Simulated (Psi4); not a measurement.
# TPSSh/def2-SVP (core potential) run of MoH2O4 (molybdic acid), part 2 of 2

Psi4 1.11. The steps go on from the part before.

**3. The triplet at the same level**

Contents of job.json:

```json
{
  "schema_name": "qcschema_input",
  "schema_version": 1,
  "molecule": {
    "schema_name": "qcschema_molecule",
    "schema_version": 2,
    "symbols": ["O", "Mo", "O", "O", "O", "H", "H"],
    "geometry": [0.0993807, -3.58989382, -0.44801627, 0.17965626, -0.5429939, 0.40899343, 1.19691473, -0.32862337, 3.3996173, -3.07713554, 0.79939195, 0.14101136, 2.40199308, 1.24155006, -1.67834136, -3.83623852, 1.83394141, 1.42547711, 3.03542928, 0.58666548, -3.24876046],
    "molecular_charge": 0,
    "molecular_multiplicity": 3,
    "fix_symmetry": "c1",
    "fix_com": true,
    "fix_orientation": true
  },
  "driver": "energy",
  "model": {
    "method": "tpssh",
    "basis": "def2-SVP"
  },
  "keywords": {
    "reference": "uks",
    "puream": true,
    "e_convergence": 1e-09,
    "d_convergence": 1e-08,
    "scf_type": "pk",
    "dft_radial_points": 99,
    "dft_spherical_points": 590,
    "maxiter": 100,
    "scf_properties": ["MAYER_INDICES", "QUADRUPOLE", "LOWDIN_CHARGES"]
  }
}
```

Run with:

```console
psi4 --qcschema job.json -n 1 --memory 2200MB
```

stdout:

```text
Psi4 1.11 release

   => Loading Basis Set <=

    Name: DEF2-SVP
    Role: ORBITAL
    Keyword: BASIS

    !!!  WARNING: ECP capability is in beta. Please check occupations closely.  !!!

         ---------------------------------------------------------
                                   SCF
                              UKS Reference
                        1 Threads,   2098 MiB Core
         ---------------------------------------------------------

  ==> Geometry <==

    Molecular point group: c1
    Full point group: C1

    Geometry (in Bohr), charge = 0, multiplicity = 3:

       Center              X                  Y                   Z               Mass
    ------------   -----------------  -----------------  -----------------  -----------------
         O            0.099380700000    -3.589893820000    -0.448016270000    15.994914619570
         MO           0.179656260000    -0.542993900000     0.408993430000    97.905404820000
         O            1.196914730000    -0.328623370000     3.399617300000    15.994914619570
         O           -3.077135540000     0.799391950000     0.141011360000    15.994914619570
         O            2.401993080000     1.241550060000    -1.678341360000    15.994914619570
         H           -3.836238520000     1.833941410000     1.425477110000     1.007825032230
         H            3.035429280000     0.586665480000    -3.248760460000     1.007825032230

  Running in c1 symmetry.

  Rotational constants: A =      0.11648  B =      0.11323  C =      0.09782 [cm^-1]
  Rotational constants: A =   3492.11578  B =   3394.61661  C =   2932.59434 [MHz]
  Nuclear repulsion =  226.529775216206161

  Charge       = 0
  Multiplicity = 3
  Electrons    = 48
  Nalpha       = 25
  Nbeta        = 23

  ==> Algorithm <==

  SCF Algorithm Type is PK.
  DIIS enabled.
  MOM disabled.
  Fractional occupation disabled.
  Guess Type is SAD.
  Energy threshold   = 1.00e-09
  Density threshold  = 1.00e-08
  Integral threshold = 1.00e-12

  ==> Primary Basis <==

  Basis Set: DEF2-SVP
    Blend: DEF2-SVP
    Number of shells: 41
    Number of basis functions: 97
    Number of Cartesian functions: 106
    Spherical Harmonics?: true
    Max angular momentum: 3

  Core potential: DEF2-SVP
    Number of shells: 4
    Number of ECP primitives: 14
    Number of ECP core electrons: 28
    Max angular momentum: 3

  ==> DFT Potential <==

   => LibXC <=

    Version 7.1.2

   => Composite Functional: TPSSH <=

    TPSSh Hyb-GGA Exchange-Correlation Functional

    Deriv               =              1
    GGA                 =           TRUE
    Meta                =           TRUE

    Exchange Hybrid     =           TRUE
    MP2 Hybrid          =          FALSE

   => Exchange Functionals <=

    0.9000   Tao, Perdew, Staroverov & Scuseria

   => Exact (HF) Exchange <=

    0.1000               HF

   => Correlation Functionals <=

    1.0000   Tao, Perdew, Staroverov & Scuseria

   => LibXC Density Thresholds  <==

    XC_HYB_MGGA_XC_TPSSH:  1.00E-15

   => Molecular Quadrature <=

    Radial Scheme          =       TREUTLER
    Pruning Scheme         =           NONE
    Nuclear Scheme         =       TREUTLER

    Blocking Scheme        =         OCTREE
    BS radius alpha        =              1
    Pruning alpha          =              1
    Radial Points          =             99
    Spherical Points       =            590
    Total Points           =         392435
    Total Blocks           =           2880
    Max Points             =            256
    Max Functions          =             95
    Weights Tolerance      =       1.00E-15

  ==> Integral Setup <==

  Using in-core PK algorithm.
   Calculation information:
      Number of atoms:                   7
      Number of AO shells:              41
      Number of primitives:             77
      Number of atomic orbitals:       106
      Number of basis functions:        97

      Integral cutoff                 1.00e-12
      Number of threads:                 1

  Performing in-core PK
  Using 22595762 doubles for integral storage.
  We computed 331411 shell quartets total.
  Whereas there are 371091 unique shell quartets.

  ==> DiskJK: Disk-Based J/K Matrices <==

    J tasked:                  Yes
    K tasked:                  Yes
    wK tasked:                  No
    Memory [MiB]:              675
    Schwarz Cutoff:          1E-12

  Cached 33.3% of DFT collocation blocks in 0.656 [GiB].

  Minimum eigenvalue in the overlap matrix is 1.3475173492E-02.
  Reciprocal condition number of the overlap matrix is 3.1176475062E-03.
    Using symmetric orthogonalization.

  ==> Pre-Iterations <==

  SCF Guess: Superposition of Atomic Densities via on-the-fly atomic UHF (no occupation information).

   -------------------------
    Irrep   Nso     Nmo
   -------------------------
     A         97      97
   -------------------------
    Total      97      97
   -------------------------

  ==> Iterations <==

                        Total Energy        Delta E     RMS |[F,P]|

   @UKS iter SAD:  -369.19028441576671   -3.69190e+02   0.00000e+00
   @UKS iter   1:  -369.26860011637723   -7.83157e-02   1.42862e-02 DIIS/ADIIS
   @UKS iter   2:  -363.01136092605714    6.25724e+00   3.91709e-02 DIIS/ADIIS
   @UKS iter   3:  -369.75847925281818   -6.74712e+00   8.57195e-03 DIIS/ADIIS
   @UKS iter   4:  -369.42003520633688    3.38444e-01   1.15966e-02 DIIS/ADIIS
   @UKS iter   5:  -369.98401066154452   -5.63975e-01   4.06132e-03 DIIS/ADIIS
   @UKS iter   6:  -370.02120790276211   -3.71972e-02   2.71213e-03 DIIS/ADIIS
   @UKS iter   7:  -370.05035665810027   -2.91488e-02   5.32628e-04 DIIS/ADIIS
   @UKS iter   8:  -370.05195666751365   -1.60001e-03   2.36218e-04 DIIS/ADIIS
   @UKS iter   9:  -370.05222721926327   -2.70552e-04   1.44620e-04 DIIS/ADIIS
   @UKS iter  10:  -370.05247283283620   -2.45614e-04   6.28064e-05 DIIS
   @UKS iter  11:  -370.05261720888859   -1.44376e-04   3.99304e-05 DIIS
   @UKS iter  12:  -370.05275279582651   -1.35587e-04   2.26615e-05 DIIS
   @UKS iter  13:  -370.05281605944236   -6.32636e-05   1.41469e-05 DIIS
   @UKS iter  14:  -370.05284088360321   -2.48242e-05   1.20417e-05 DIIS
   @UKS iter  15:  -370.05285029806601   -9.41446e-06   5.61671e-06 DIIS
   @UKS iter  16:  -370.05285237054807   -2.07248e-06   3.65631e-06 DIIS
   @UKS iter  17:  -370.05285367650629   -1.30596e-06   2.11156e-06 DIIS
   @UKS iter  18:  -370.05285420803858   -5.31532e-07   1.29670e-06 DIIS
   @UKS iter  19:  -370.05285431052397   -1.02485e-07   6.38753e-07 DIIS
   @UKS iter  20:  -370.05285432163168   -1.11077e-08   6.43634e-07 DIIS
   @UKS iter  21:  -370.05285432379662   -2.16494e-09   4.93763e-07 DIIS
   @UKS iter  22:  -370.05285432535754   -1.56092e-09   1.52695e-07 DIIS
   @UKS iter  23:  -370.05285432609003   -7.32484e-10   1.31345e-07 DIIS
   @UKS iter  24:  -370.05285432626204   -1.72008e-10   1.27424e-07 DIIS
   @UKS iter  25:  -370.05285432647025   -2.08217e-10   2.69097e-08 DIIS
   @UKS iter  26:  -370.05285432649595   -2.56932e-11   1.65969e-08 DIIS
   @UKS iter  27:  -370.05285432651095   -1.50067e-11   8.55187e-09 DIIS
  Energy and wave function converged.

  ==> Post-Iterations <==

   Electrons on quadrature grid:
      Nalpha   =   24.9999995135 ; deviation = -4.865e-07
      Nbeta    =   22.9999996684 ; deviation = -3.316e-07
      Ntotal   =   47.9999991819 ; deviation = -8.181e-07

   @Spin Contamination Metric:   2.300944739E-02
   @S^2 Expected:                2.000000000E+00
   @S^2 Observed:                2.023009447E+00
   @S   Expected:                1.000000000E+00
   @S   Observed:                1.000000000E+00

    Orbital Energies [Eh]
    ---------------------

    Alpha Occupied:

       1A    -19.121778     2A    -19.121775     3A    -19.079622
       4A    -19.079612     5A     -2.606181     6A     -1.641529
       7A     -1.629301     8A     -1.614605     9A     -0.956867
      10A     -0.949326    11A     -0.933558    12A     -0.924198
      13A     -0.503062    14A     -0.502129    15A     -0.458047
      16A     -0.422846    17A     -0.417423    18A     -0.395400
      19A     -0.383224    20A     -0.376860    21A     -0.343808
      22A     -0.330136    23A     -0.323046    24A     -0.308866
      25A     -0.133884

    Alpha Virtual:

      26A     -0.078370    27A     -0.030374    28A     -0.014570
      29A      0.009273    30A      0.014087    31A      0.027146
      32A      0.053486    33A      0.063654    34A      0.126314
      35A      0.141498    36A      0.191034    37A      0.310661
      38A      0.310961    39A      0.330674    40A      0.351770
      41A      0.355787    42A      0.387164    43A      0.399410
      44A      0.412661    45A      0.641555    46A      0.642702
      47A      0.930732    48A      0.930950    49A      0.935106
      50A      0.948520    51A      0.948902    52A      1.014997
      53A      1.019821    54A      1.066057    55A      1.085485
      56A      1.143045    57A      1.149525    58A      1.187455
      59A      1.237413    60A      1.243868    61A      1.319477
      62A      1.338811    63A      1.349378    64A      1.360993
      65A      1.398729    66A      1.439482    67A      1.441324
      68A      1.476889    69A      1.530926    70A      1.565404
      71A      1.576559    72A      1.669965    73A      1.701461
      74A      1.859098    75A      2.214629    76A      2.215786
      77A      2.546935    78A      2.548741    79A      2.551665
      80A      2.590213    81A      2.656285    82A      2.685463
      83A      2.725905    84A      2.732343    85A      2.737161
      86A      2.778275    87A      2.787174    88A      2.801435
      89A      2.845548    90A      2.937173    91A      2.952585
      92A      2.955295    93A      3.017378    94A      3.404242
      95A      3.708278    96A      3.722470    97A     39.497168

    Beta Occupied:

       1A    -19.102488     2A    -19.102487     3A    -19.079343
       4A    -19.079333     5A     -2.586835     6A     -1.621075
       7A     -1.618885     8A     -1.578706     9A     -0.954518
      10A     -0.948246    11A     -0.887831    12A     -0.875860
      13A     -0.499128    14A     -0.494838    15A     -0.408918
      16A     -0.401579    17A     -0.385872    18A     -0.369565
      19A     -0.361633    20A     -0.329706    21A     -0.318959
      22A     -0.314984    23A     -0.306608

    Beta Virtual:

      24A     -0.245852    25A     -0.057077    26A     -0.036415
      27A     -0.016540    28A     -0.011388    29A      0.024791
      30A      0.030505    31A      0.032086    32A      0.057546
      33A      0.066325    34A      0.128341    35A      0.143515
      36A      0.197049    37A      0.315715    38A      0.315719
      39A      0.331897    40A      0.359672    41A      0.367438
      42A      0.405433    43A      0.405642    44A      0.422888
      45A      0.646484    46A      0.647992    47A      0.935812
      48A      0.945427    49A      0.958219    50A      0.960746
      51A      0.992313    52A      1.027868    53A      1.028659
      54A      1.084361    55A      1.098615    56A      1.158551
      57A      1.173882    58A      1.205390    59A      1.243178
      60A      1.261893    61A      1.331009    62A      1.350560
      63A      1.369081    64A      1.376690    65A      1.414371
      66A      1.452264    67A      1.461291    68A      1.495519
      69A      1.538974    70A      1.581991    71A      1.591607
      72A      1.683145    73A      1.711881    74A      1.864711
      75A      2.217915    76A      2.219047    77A      2.599094
      78A      2.603180    79A      2.611404    80A      2.638778
      81A      2.666693    82A      2.690839    83A      2.738742
      84A      2.739581    85A      2.773383    86A      2.804741
      87A      2.814587    88A      2.844691    89A      2.884931
      90A      2.938377    91A      2.953770    92A      2.967395
      93A      3.021717    94A      3.425072    95A      3.710785
      96A      3.725028    97A     39.507614

    Final Occupation by Irrep:
              A
    DOCC [    23 ]
    SOCC [     2 ]
    NA   [    25 ]
    NB   [    23 ]

  @UKS Final Energy:  -370.05285432651095

   => Energetics <=

    Nuclear Repulsion Energy =            226.5297752162061613
    One-Electron Energy =                -982.3836960176450930
    Two-Electron Energy =                 424.6947180060760729
    DFT Exchange-Correlation Energy =     -38.8936515311481017
    Empirical Dispersion Energy =           0.0000000000000000
    VV10 Nonlocal Energy =                  0.0000000000000000
    Total Energy =                       -370.0528543265109533

  UHF NO Occupations:
  HONO-2 :   23  A 1.9907227
  HONO-1 :   24  A 1.0000000
  HONO-0 :   25  A 1.0000000
  LUNO+0 :   26  A 0.0092773
  LUNO+1 :   27  A 0.0009542
  LUNO+2 :   28  A 0.0003904
  LUNO+3 :   29  A 0.0002275

Computation Completed

Properties will be evaluated at   0.000000,   0.000000,   0.000000 [a0]

Properties computed using the SCF density matrix

 Multipole Moments:

 ------------------------------------------------------------------------------------
     Multipole            Electronic (a.u.)      Nuclear  (a.u.)        Total (a.u.)
 ------------------------------------------------------------------------------------

 L = 1.  Multiply by 2.5417464519 to convert [e a0] to [Debye]
 Dipole X            :         -6.7969208            6.6836022           -0.1133186
 Dipole Y            :         20.5445426          -20.2019092            0.3426334
 Dipole Z            :        -15.4748972           15.2167929           -0.2581043
 Magnitude           :                                                    0.4436852

 L = 2.  Multiply by 1.3450342976 to convert [e a0^2] to [Debye ang]
 Quadrupole XX       :       -189.3261089          157.8289484          -31.4971605
 Quadrupole XY       :          6.0158255           -8.4423310           -2.4265055
 Quadrupole XZ       :         13.4523358          -17.8271380           -4.3748022
 Quadrupole YY       :       -163.4646013          129.2417507          -34.2228505
 Quadrupole YZ       :         15.1722229          -14.2399018            0.9323211
 Quadrupole ZZ       :       -162.6496875          131.6869306          -30.9627569
 Traceless XX        :        -17.5126430           18.2430718            0.7304288
 Traceless YY        :          8.3488646          -10.3441258           -1.9952612
 Traceless ZZ        :          9.1637784           -7.8989460            1.2648324

 ------------------------------------------------------------------------------------
  Lowdin Charges: (a.u.)
   Center  Symbol    Alpha    Beta     Spin     Total
       1     O     4.35736  3.68503  0.67233 -0.04239
       2    MO     7.22699  6.61159  0.61540  0.16142
       3     O     4.35739  3.68500  0.67239 -0.04239
       4     O     4.07698  4.06848  0.00850 -0.14546
       5     O     4.07698  4.06848  0.00850 -0.14545
       6     H     0.45215  0.44071  0.01144  0.10713
       7     H     0.45215  0.44072  0.01144  0.10713

  Total alpha = 25.00000, Total beta = 23.00000, Total charge = -0.00000

  Mayer Bond Indices:

  Total Bond Index:
  Irrep: 1 Size: 7 x 7

                 1                   2                   3                   4                   5

    1     0.00000000000000     1.63121569078998     0.24180487079479     0.06155156959307     0.03122276470671
    2     1.63121569078998     0.00000000000000     1.63115542138762     1.12349369173253     1.12348747119919
    3     0.24180487079479     1.63115542138762     0.00000000000000     0.03121796557653     0.06154790749682
    4     0.06155156959307     1.12349369173253     0.03121796557653     0.00000000000000     0.04277207571202
    5     0.03122276470671     1.12348747119919     0.06154790749682     0.04277207571202     0.00000000000000
    6     0.00284222767929     0.03822365033934     0.00164642158714     0.92575041312422     0.00044286470868
    7     0.00164656895562     0.03822444101300     0.00284236361137     0.00044290800032     0.92575311368446

                 6                   7

    1     0.00284222767929     0.00164656895562
    2     0.03822365033934     0.03822444101300
    3     0.00164642158714     0.00284236361137
    4     0.92575041312422     0.00044290800032
    5     0.00044286470868     0.92575311368446
    6     0.00000000000000     0.00021554419326
    7     0.00021554419326     0.00000000000000

  Alpha Contribution:
  Irrep: 1 Size: 7 x 7

                 1                   2                   3                   4                   5

    1     0.00000000000000     0.70222743398757     0.04230835990985     0.02809893410100     0.01398451639287
    2     0.70222743398757     0.00000000000000     0.70219203553031     0.56005256467098     0.56004704060948
    3     0.04230835990985     0.70219203553031     0.00000000000000     0.01398159090256     0.02809664235430
    4     0.02809893410100     0.56005256467098     0.01398159090256     0.00000000000000     0.02168295684728
    5     0.01398451639287     0.56004704060948     0.02809664235430     0.02168295684728     0.00000000000000
    6     0.00202347151004     0.02021316064639     0.00066755931180     0.46408595536163     0.00041300473507
    7     0.00066718452123     0.02021404183782     0.00202348657178     0.00041303501933     0.46408653268149

                 6                   7

    1     0.00202347151004     0.00066718452123
    2     0.02021316064639     0.02021404183782
    3     0.00066755931180     0.00202348657178
    4     0.46408595536163     0.00041303501933
    5     0.00041300473507     0.46408653268149
    6     0.00000000000000     0.00019772576014
    7     0.00019772576014     0.00000000000000

  Beta Contribution:
  Irrep: 1 Size: 7 x 7

                 1                   2                   3                   4                   5

    1     0.00000000000000     0.92898825680241     0.19949651088494     0.03345263549207     0.01723824831384
    2     0.92898825680241     0.00000000000000     0.92896338585732     0.56344112706155     0.56344043058971
    3     0.19949651088494     0.92896338585732     0.00000000000000     0.01723637467397     0.03345126514253
    4     0.03345263549207     0.56344112706155     0.01723637467397     0.00000000000000     0.02108911886474
    5     0.01723824831384     0.56344043058971     0.03345126514253     0.02108911886474     0.00000000000000
    6     0.00081875616925     0.01801048969295     0.00097886227534     0.46166445776259     0.00002985997361
    7     0.00097938443438     0.01801039917518     0.00081887703959     0.00002987298099     0.46166658100297

                 6                   7

    1     0.00081875616925     0.00097938443438
    2     0.01801048969295     0.01801039917518
    3     0.00097886227534     0.00081887703959
    4     0.46166445776259     0.00002987298099
    5     0.00002985997361     0.46166658100297
    6     0.00000000000000     0.00001781843313
    7     0.00001781843313     0.00000000000000

  Atomic Valences:

 #  #
 Irrep: 1
      1:    1.970283692519456
      2:    5.585800366461657
      3:    1.970214950454274
      4:    2.185228623738701
      5:    2.185226197507885
      6:    0.969121121631931
      7:    0.969124939458027

	total time  =         96 seconds =       1.60 minutes

    Psi4 run time: 0:01:35.27
```

The result, in JSON:

```text
{
 "driver": "energy",
 "model": {
  "method": "tpssh",
  "basis": "def2-SVP"
 },
 "success": true,
 "return_result": -370.05285432651095,
 "properties": {
  "calcinfo_nbasis": 97,
  "calcinfo_nmo": 97,
  "calcinfo_nalpha": 25,
  "calcinfo_nbeta": 23,
  "calcinfo_natom": 7,
  "nuclear_repulsion_energy": 226.52977521620616,
  "return_energy": -370.05285432651095,
  "scf_one_electron_energy": -982.3836960176451,
  "scf_two_electron_energy": 424.6947180060761,
  "scf_xc_energy": -38.8936515311481,
  "scf_dipole_moment": [-0.11331860692708773, 0.34263341237507206, -0.25810426501731953],
  "scf_total_energy": -370.05285432651095,
  "scf_iterations": 27
 }
}
```

Wall time 97 s (1 thread of Intel Xeon 6975P-C (Granite Rapids), shared host); peak memory 1.1 GiB.

**4. What came out**

What follows sums up all 2 parts.

At TPSSh/def2-SVP (core potential):

```
                                        quantity          value
                           singlet: total energy  -370.21312 Eh
                          singlet: dipole moment         2.58 D
                            singlet: HOMO energy       -8.20 eV
                            singlet: LUMO energy       -2.51 eV
                          singlet: HOMO–LUMO gap        5.69 eV
                           triplet: total energy  -370.05285 Eh
                          triplet: dipole moment         1.13 D
     triplet: HOMO energy (highest over α and β)       -3.64 eV
                                   triplet: ⟨S²⟩          2.023
vertical energy of the triplet above the singlet       4.361 eV
```

**Reading.** At this shape the triplet lies 4.36 eV (101 kcal/mol) above the singlet.
